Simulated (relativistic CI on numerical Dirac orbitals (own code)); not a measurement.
**Dy³⁺: one ion under different settings**

How much do the settings matter for Dy³⁺? One ion, several inputs.

Method: Dirac-Coulomb-Breit CI, KLI orbitals optimised for each configuration, model QED (radiative potential, 1s self-energy scaled to tabulated hydrogen-like ionisation energies), numerical settings as typed. Code: relativistic CI on numerical Dirac orbitals (own code) version 3.

## Step 1: What is computed

- ion: Dy³⁺ (Dy IV)
- nuclear charge: 66
- electrons: 63
- isotope: A = 164

## Step 2: The usual input

Input settings:

```ini
atom Dy  Z=66  charge=3  electrons=63
nucleus A=164  rms_radius_fm=5.2218
hamiltonian dirac-coulomb  breit=on  qed=on  c_scale=1
orbitals kli  potential=per-configuration
slater_scale 1
correlation none
mixing on
grid step=0.0125 r_max=50.3
scf mixing=0.4 start=green max_iterations=150 tolerance=2e-08 node_fill=0.05
configurations
  [Xe] 4f9
end
```

Command:

```
> python run_levels.py task.json out
```

The settings of every run stand in task.json; they run in order.

From the run's result record (rounded, not every field):

```text
{
  "status": "converged",
  "levels [i, E_cm, J2, conf, term, w_term, w_jj]": [
    [0, 0, 15, "4f9", "6H*", 0.9483, 0.4388],
    [1, 3418.1185, 13, "4f9", "6H*", 0.9703, 0.4985],
    [2, 5843.0733, 11, "4f9", "6H*", 0.9573, 0.556],
    [3, 7718.2984, 9, "4f9", "6H*", 0.9507, 0.3711],
    [4, 9168.7028, 7, "4f9", "6H*", 0.9441, 0.3793],
    [5, 9667.3923, 11, "4f9", "6F*", 0.9612, 0.4546],
    [6, 10249.314, 5, "4f9", "6H*", 0.9386, 0.3428],
    [7, 11008.931, 9, "4f9", "6F*", 0.8949, 0.343],
    [8, 12890.313, 7, "4f9", "6F*", 0.925, 0.423],
    [9, 14310.224, 5, "4f9", "6F*", 0.9378, 0.3994],
    [10, 15164.075, 3, "4f9", "6F*", 0.9276, 0.5193],
    [11, 15710.448, 1, "4f9", "6F*", 0.9284, 0.3616],
    [12, 23597.827, 9, "4f9", "4F*", 0.6679, 0.371],
    [13, 24050.743, 15, "4f9", "4I*", 0.575, 0.5975],
    "... 16 more rows left out ..."
  ],
  "total_energy [Ha]": -12141.143451,
  "n_levels_all": 198,
  "overlap": 1.59181e-11,
  "scf_iterations": [14],
  "orbital_energies [Ha]": {"1s": -1969.13, "2s": -329.013, "2p1/2": -312.894, "2p3/2": -283.567, "3s": -74.5184, "3p1/2": -67.5115, "3p3/2": -61.4105, "3d3/2": -49.4046, "3d5/2": -48.074, "4s": -16.046, "4p1/2": -13.2784, "4p3/2": -11.9238, "4d3/2": -7.36723, "4d5/2": -7.12142, "5s": -3.24456, "5p1/2": -2.47469, "5p3/2": -2.28655, "4f5/2": -1.68946, "4f7/2": -1.65478},
  "configurations [conf, odd, states, E_av_Ha, breit_Ha, qed_Ha]": [
    ["4f9", 1, 2002, -12160.12536, 11.53, 7.749]
  ],
  "scf_steps of the first configuration [iteration, E_Ha, residual, outer_eigenvalue_Ha]": [
    [1, -12124.77573, 3, -3.978],
    [2, -12157.89211, 0.78, -2.622],
    [3, -12159.74953, 0.243, -2.319],
    [4, -12160.04349, 0.171, -2.322],
    [5, -12160.11945, 0.0249, -2.27],
    [6, -12160.12823, 0.0136, -2.282],
    [7, -12160.12626, 0.0036, -2.286],
    [8, -12160.12514, 0.000948, -2.286],
    [9, -12160.12539, 0.000135, -2.287],
    [10, -12160.12536, 7.97e-06, -2.287],
    [11, -12160.12536, 8.41e-07, -2.287],
    [12, -12160.12536, 1.23e-07, -2.287],
    [13, -12160.12536, 3.89e-08, -2.287],
    [14, -12160.12536, 2.58e-09, -2.287]
  ]
}
```

Wall time 0.19 s (1 thread, shared host).

## Step 3: Iteration limit 20

The settings differ from step 2 so:

```diff
@@ -8,3 +8,3 @@
 grid step=0.0125 r_max=50.3
-scf mixing=0.4 start=green max_iterations=150 tolerance=2e-08 node_fill=0.05
+scf mixing=0.4 start=green max_iterations=20 tolerance=2e-08 node_fill=0.05
 configurations
```

Result record:

```text
{
  "status": "converged",
  "levels [i, E_cm, J2, conf, term, w_term]": [
    [0, 0, 15, "4f9", "6H*", 0.9483],
    [1, 3418.1185, 13, "4f9", "6H*", 0.9703],
    [2, 5843.0733, 11, "4f9", "6H*", 0.9573],
    [3, 7718.2984, 9, "4f9", "6H*", 0.9507],
    [4, 9168.7028, 7, "4f9", "6H*", 0.9441],
    [5, 9667.3923, 11, "4f9", "6F*", 0.9612],
    [6, 10249.314, 5, "4f9", "6H*", 0.9386],
    [7, 11008.931, 9, "4f9", "6F*", 0.8949],
    "... 22 more rows left out ..."
  ],
  "total_energy [Ha]": -12141.143451,
  "n_levels_all": 198,
  "overlap": 1.59181e-11,
  "scf_iterations": [14],
  "orbital_energies [Ha]": {"1s": -1969.13, "2s": -329.013, "2p1/2": -312.894, "2p3/2": -283.567, "3s": -74.5184, "3p1/2": -67.5115, "3p3/2": -61.4105, "3d3/2": -49.4046, "3d5/2": -48.074, "4s": -16.046, "4p1/2": -13.2784, "4p3/2": -11.9238, "4d3/2": -7.36723, "4d5/2": -7.12142, "5s": -3.24456, "5p1/2": -2.47469, "5p3/2": -2.28655, "4f5/2": -1.68946, "4f7/2": -1.65478},
  "configurations [conf, odd, states, E_av_Ha, breit_Ha, qed_Ha]": [
    ["4f9", 1, 2002, -12160.12536, 11.53, 7.749]
  ],
  "scf_steps of the first configuration [iteration, E_Ha, residual, outer_eigenvalue_Ha]": [
    [1, -12124.77573, 3, -3.978],
    [2, -12157.89211, 0.78, -2.622],
    [3, -12159.74953, 0.243, -2.319],
    [4, -12160.04349, 0.171, -2.322],
    [5, -12160.11945, 0.0249, -2.27],
    [6, -12160.12823, 0.0136, -2.282],
    [7, -12160.12626, 0.0036, -2.286],
    [8, -12160.12514, 0.000948, -2.286],
    [9, -12160.12539, 0.000135, -2.287],
    [10, -12160.12536, 7.97e-06, -2.287],
    [11, -12160.12536, 8.41e-07, -2.287],
    [12, -12160.12536, 1.23e-07, -2.287],
    [13, -12160.12536, 3.89e-08, -2.287],
    [14, -12160.12536, 2.58e-09, -2.287]
  ]
}
```

It took 0.19 s on 1 thread, shared host.

## Step 4: End of the grid 25.15, potential mixing 0.05

The settings differ from step 3 so:

```diff
@@ -7,4 +7,4 @@
 mixing on
-grid step=0.0125 r_max=50.3
-scf mixing=0.4 start=green max_iterations=20 tolerance=2e-08 node_fill=0.05
+grid step=0.0125 r_max=25.15
+scf mixing=0.05 start=green max_iterations=150 tolerance=2e-08 node_fill=0.05
 configurations
```

Result record:

```text
{
  "status": "converged",
  "levels [i, E_cm, J2, conf, term, w_term]": [
    [0, 0, 15, "4f9", "6H*", 0.9483],
    [1, 3418.1184, 13, "4f9", "6H*", 0.9703],
    [2, 5843.0733, 11, "4f9", "6H*", 0.9573],
    [3, 7718.2983, 9, "4f9", "6H*", 0.9507],
    [4, 9168.7028, 7, "4f9", "6H*", 0.9441],
    [5, 9667.3923, 11, "4f9", "6F*", 0.9612],
    [6, 10249.314, 5, "4f9", "6H*", 0.9386],
    [7, 11008.931, 9, "4f9", "6F*", 0.8949],
    "... 22 more rows left out ..."
  ],
  "total_energy [Ha]": -12141.143451,
  "n_levels_all": 198,
  "overlap": 1.59183e-11,
  "scf_iterations": [26],
  "orbital_energies [Ha]": {"1s": -1969.13, "2s": -329.013, "2p1/2": -312.894, "2p3/2": -283.567, "3s": -74.5184, "3p1/2": -67.5115, "3p3/2": -61.4105, "3d3/2": -49.4046, "3d5/2": -48.074, "4s": -16.046, "4p1/2": -13.2784, "4p3/2": -11.9238, "4d3/2": -7.36723, "4d5/2": -7.12142, "5s": -3.24456, "5p1/2": -2.47469, "5p3/2": -2.28655, "4f5/2": -1.68946, "4f7/2": -1.65478},
  "configurations [conf, odd, states, E_av_Ha, breit_Ha, qed_Ha]": [
    ["4f9", 1, 2002, -12160.12536, 11.53, 7.749]
  ],
  "scf_steps of the first configuration [iteration, E_Ha, residual, outer_eigenvalue_Ha]": [
    [1, -12124.77573, 3, -3.978],
    [2, -12130.52114, 2.76, -3.784],
    [3, -12154.76419, 0.873, -2.159],
    [4, -12157.83321, 0.539, -2.249],
    [5, -12158.68874, 0.408, -2.267],
    [6, -12159.70805, 0.326, -2.162],
    [7, -12160.11736, 0.0631, -2.221],
    [8, -12160.1223, 0.0509, -2.218],
    [9, -12160.12371, 0.0469, -2.218],
    [10, -12160.12336, 0.0268, -2.248],
    ["...", "...", "...", "..."],
    [17, -12160.12551, 0.000868, -2.287],
    [18, -12160.12537, 3.09e-05, -2.287],
    [19, -12160.12536, 6.58e-06, -2.287],
    [20, -12160.12536, 3.51e-07, -2.287],
    [21, -12160.12536, 3.48e-07, -2.287],
    [22, -12160.12536, 3.08e-07, -2.287],
    [23, -12160.12536, 2.71e-07, -2.287],
    [24, -12160.12536, 4.43e-08, -2.287],
    [25, -12160.12536, 4.16e-08, -2.287],
    [26, -12160.12536, 9.41e-09, -2.287]
  ]
}
```

Run time: 0.24 s. Hardware: 1 thread, shared host.

## Step 5: Tolerance 1e-10

The settings differ from step 4 so:

```diff
@@ -7,4 +7,4 @@
 mixing on
-grid step=0.0125 r_max=25.15
-scf mixing=0.05 start=green max_iterations=150 tolerance=2e-08 node_fill=0.05
+grid step=0.0125 r_max=50.3
+scf mixing=0.4 start=green max_iterations=150 tolerance=1e-10 node_fill=0.05
 configurations
```

Result record:

```text
{
  "status": "converged",
  "levels [i, E_cm, J2, conf, term, w_term]": [
    [0, 0, 15, "4f9", "6H*", 0.9483],
    [1, 3418.1184, 13, "4f9", "6H*", 0.9703],
    [2, 5843.0733, 11, "4f9", "6H*", 0.9573],
    [3, 7718.2983, 9, "4f9", "6H*", 0.9507],
    [4, 9168.7028, 7, "4f9", "6H*", 0.9441],
    [5, 9667.3923, 11, "4f9", "6F*", 0.9612],
    [6, 10249.314, 5, "4f9", "6H*", 0.9386],
    [7, 11008.931, 9, "4f9", "6F*", 0.8949],
    "... 22 more rows left out ..."
  ],
  "total_energy [Ha]": -12141.143451,
  "n_levels_all": 198,
  "overlap": 1.59163e-11,
  "scf_iterations": [17],
  "orbital_energies [Ha]": {"1s": -1969.13, "2s": -329.013, "2p1/2": -312.894, "2p3/2": -283.567, "3s": -74.5184, "3p1/2": -67.5115, "3p3/2": -61.4105, "3d3/2": -49.4046, "3d5/2": -48.074, "4s": -16.046, "4p1/2": -13.2784, "4p3/2": -11.9238, "4d3/2": -7.36723, "4d5/2": -7.12142, "5s": -3.24456, "5p1/2": -2.47469, "5p3/2": -2.28655, "4f5/2": -1.68946, "4f7/2": -1.65478},
  "configurations [conf, odd, states, E_av_Ha, breit_Ha, qed_Ha]": [
    ["4f9", 1, 2002, -12160.12536, 11.53, 7.749]
  ],
  "scf_steps of the first configuration [iteration, E_Ha, residual, outer_eigenvalue_Ha]": [
    [1, -12124.77573, 3, -3.978],
    [2, -12157.89211, 0.78, -2.622],
    [3, -12159.74953, 0.243, -2.319],
    [4, -12160.04349, 0.171, -2.322],
    [5, -12160.11945, 0.0249, -2.27],
    [6, -12160.12823, 0.0136, -2.282],
    [7, -12160.12626, 0.0036, -2.286],
    [8, -12160.12514, 0.000948, -2.286],
    [9, -12160.12539, 0.000135, -2.287],
    [10, -12160.12536, 7.97e-06, -2.287],
    [11, -12160.12536, 8.41e-07, -2.287],
    [12, -12160.12536, 1.23e-07, -2.287],
    [13, -12160.12536, 3.89e-08, -2.287],
    [14, -12160.12536, 2.58e-09, -2.287],
    [15, -12160.12536, 7.79e-10, -2.287],
    [16, -12160.12536, 2.83e-10, -2.287],
    [17, -12160.12536, 3.52e-11, -2.287]
  ]
}
```

Run time: 0.2 s. Hardware: 1 thread, shared host.

## Step 6: Start potential previous

The settings differ from step 5 so:

```diff
@@ -8,3 +8,3 @@
 grid step=0.0125 r_max=50.3
-scf mixing=0.4 start=green max_iterations=150 tolerance=1e-10 node_fill=0.05
+scf mixing=0.4 start=previous max_iterations=150 tolerance=2e-08 node_fill=0.05
 configurations
```

Result record:

```text
{
  "status": "converged",
  "levels [i, E_cm, J2, conf, term, w_term]": [
    [0, 0, 15, "4f9", "6H*", 0.9483],
    [1, 3418.1184, 13, "4f9", "6H*", 0.9703],
    [2, 5843.0733, 11, "4f9", "6H*", 0.9573],
    [3, 7718.2983, 9, "4f9", "6H*", 0.9507],
    [4, 9168.7028, 7, "4f9", "6H*", 0.9441],
    [5, 9667.3923, 11, "4f9", "6F*", 0.9612],
    [6, 10249.314, 5, "4f9", "6H*", 0.9386],
    [7, 11008.931, 9, "4f9", "6F*", 0.8949],
    "... 22 more rows left out ..."
  ],
  "total_energy [Ha]": -12141.143451,
  "n_levels_all": 198,
  "overlap": 1.59176e-11,
  "scf_iterations": [21],
  "orbital_energies [Ha]": {"1s": -1969.13, "2s": -329.013, "2p1/2": -312.894, "2p3/2": -283.567, "3s": -74.5184, "3p1/2": -67.5115, "3p3/2": -61.4105, "3d3/2": -49.4046, "3d5/2": -48.074, "4s": -16.046, "4p1/2": -13.2784, "4p3/2": -11.9238, "4d3/2": -7.36723, "4d5/2": -7.12142, "5s": -3.24456, "5p1/2": -2.47469, "5p3/2": -2.28655, "4f5/2": -1.68946, "4f7/2": -1.65478},
  "configurations [conf, odd, states, E_av_Ha, breit_Ha, qed_Ha]": [
    ["4f9", 1, 2002, -12160.12536, 11.53, 7.749]
  ],
  "scf_steps of the first configuration [iteration, E_Ha, residual, outer_eigenvalue_Ha]": [
    [1, -12110.37527, 3.36, -1.432],
    [2, -12154.38625, 1.71, -3.37],
    [3, -12159.01629, 0.787, -2.806],
    [4, -12159.12351, 0.753, -2.786],
    [5, -12159.86467, 0.421, -2.578],
    [6, -12160.10507, 0.174, -2.442],
    [7, -12160.10483, 0.173, -2.439],
    [8, -12160.12843, 0.0453, -2.304],
    [9, -12160.12863, 0.0406, -2.304],
    [10, -12160.12863, 0.0364, -2.302],
    [11, -12160.1219, 0.0149, -2.282],
    [12, -12160.12498, 0.00187, -2.286],
    [13, -12160.12546, 0.000601, -2.287],
    [14, -12160.12537, 4.66e-05, -2.287],
    [15, -12160.12537, 2.47e-05, -2.287],
    [16, -12160.12536, 1.44e-05, -2.287],
    [17, -12160.12536, 7.78e-07, -2.287],
    [18, -12160.12536, 1.56e-07, -2.287],
    [19, -12160.12536, 4.16e-08, -2.287],
    [20, -12160.12536, 2.17e-08, -2.287],
    [21, -12160.12536, 3.64e-09, -2.287]
  ]
}
```

Run time: 0.22 s. Hardware: 1 thread, shared host.

## Step 7: Potential mixing 2.5

The settings differ from step 6 so:

```diff
@@ -8,3 +8,3 @@
 grid step=0.0125 r_max=50.3
-scf mixing=0.4 start=previous max_iterations=150 tolerance=2e-08 node_fill=0.05
+scf mixing=2.5 start=green max_iterations=66 tolerance=2e-08 node_fill=0.05
 configurations
```

Result record:

```text
{
  "status": "converged",
  "levels [i, E_cm, J2, conf, term, w_term]": [
    [0, 0, 15, "4f9", "6H*", 0.9483],
    [1, 3418.1184, 13, "4f9", "6H*", 0.9703],
    [2, 5843.0732, 11, "4f9", "6H*", 0.9573],
    [3, 7718.2983, 9, "4f9", "6H*", 0.9507],
    [4, 9168.7027, 7, "4f9", "6H*", 0.9441],
    [5, 9667.3923, 11, "4f9", "6F*", 0.9612],
    [6, 10249.314, 5, "4f9", "6H*", 0.9386],
    [7, 11008.931, 9, "4f9", "6F*", 0.8949],
    "... 22 more rows left out ..."
  ],
  "total_energy [Ha]": -12141.143451,
  "n_levels_all": 198,
  "overlap": 1.59168e-11,
  "scf_iterations": [25],
  "orbital_energies [Ha]": {"1s": -1969.13, "2s": -329.013, "2p1/2": -312.894, "2p3/2": -283.567, "3s": -74.5184, "3p1/2": -67.5115, "3p3/2": -61.4105, "3d3/2": -49.4046, "3d5/2": -48.074, "4s": -16.046, "4p1/2": -13.2784, "4p3/2": -11.9238, "4d3/2": -7.36723, "4d5/2": -7.12142, "5s": -3.24456, "5p1/2": -2.47469, "5p3/2": -2.28655, "4f5/2": -1.68946, "4f7/2": -1.65478},
  "configurations [conf, odd, states, E_av_Ha, breit_Ha, qed_Ha]": [
    ["4f9", 1, 2002, -12160.12536, 11.53, 7.749]
  ],
  "scf_steps of the first configuration [iteration, E_Ha, residual, outer_eigenvalue_Ha]": [
    [1, -12124.77573, 3, -3.978],
    [2, -11400.32658, 26, -0.5011],
    [3, -12113.79481, 2.72, -4.677],
    [4, -12157.78099, 1.13, -3.134],
    [5, -12159.93137, 0.457, -3.038],
    [6, -12159.93096, 0.457, -3.039],
    [7, -12160.06971, 0.194, -2.673],
    [8, -12160.10277, 0.15, -2.56],
    [9, -12160.10469, 0.0813, -2.467],
    [10, -12160.11622, 0.0324, -2.36],
    ["...", "...", "...", "..."],
    [16, -12160.1254, 0.000432, -2.287],
    [17, -12160.12537, 3.79e-05, -2.287],
    [18, -12160.12536, 2.33e-05, -2.287],
    [19, -12160.12536, 1.69e-05, -2.287],
    [20, -12160.12536, 3.59e-06, -2.287],
    [21, -12160.12536, 2.5e-06, -2.287],
    [22, -12160.12536, 4.79e-07, -2.287],
    [23, -12160.12536, 8.34e-08, -2.287],
    [24, -12160.12536, 3.63e-08, -2.287],
    [25, -12160.12536, 1.23e-08, -2.287]
  ]
}
```

It took 0.26 s on 1 thread, shared host.

An extreme setting, but here it did no harm: energy and levels are those of the usual run.

## Step 8: Comparison

| setting | total energy less usual (Ha) | largest shift of a level among the lowest eight of both runs, same label and place (cm⁻¹) | SCF iterations | time | lowest level | kind of change |
| --- | --- | --- | --- | --- | --- | --- |
| usual | 0 | 0 | 14 | 0.19 s | 4f9 6H°15/2 | - |
| iteration limit 20 | 0 | 0 | 14 | 0.19 s | 4f9 6H°15/2 | numerical |
| end of the grid 25.15, potential mixing 0.05 | 0 | 0 | 26 | 0.24 s | 4f9 6H°15/2 | numerical |
| tolerance 1e-10 | 0 | 0 | 17 | 0.2 s | 4f9 6H°15/2 | numerical |
| start potential previous | 0 | 0 | 21 | 0.22 s | 4f9 6H°15/2 | numerical |
| potential mixing 2.5 | 0 | 0 | 25 | 0.26 s | 4f9 6H°15/2 | extreme, harmless here |

## Step 9: Outcome

```
                    quantity           value
lowest level, usual settings     4f9 6H°15/2
                total energy  -12141.1435 Ha
            first excitation     3418.1 cm⁻¹
```

In words: No visible change in the result comes from «iteration limit 20» or «end of the grid 25.15, potential mixing 0.05» or «tolerance 1e-10». «End of the grid 25.15, potential mixing 0.05» costs 26 SCF iterations against 14. Only the listed configurations are in the model. In a near-neutral ion this small CI can misplace whole configurations by 10,000 cm⁻¹ or more, above all where the count of f electrons changes.
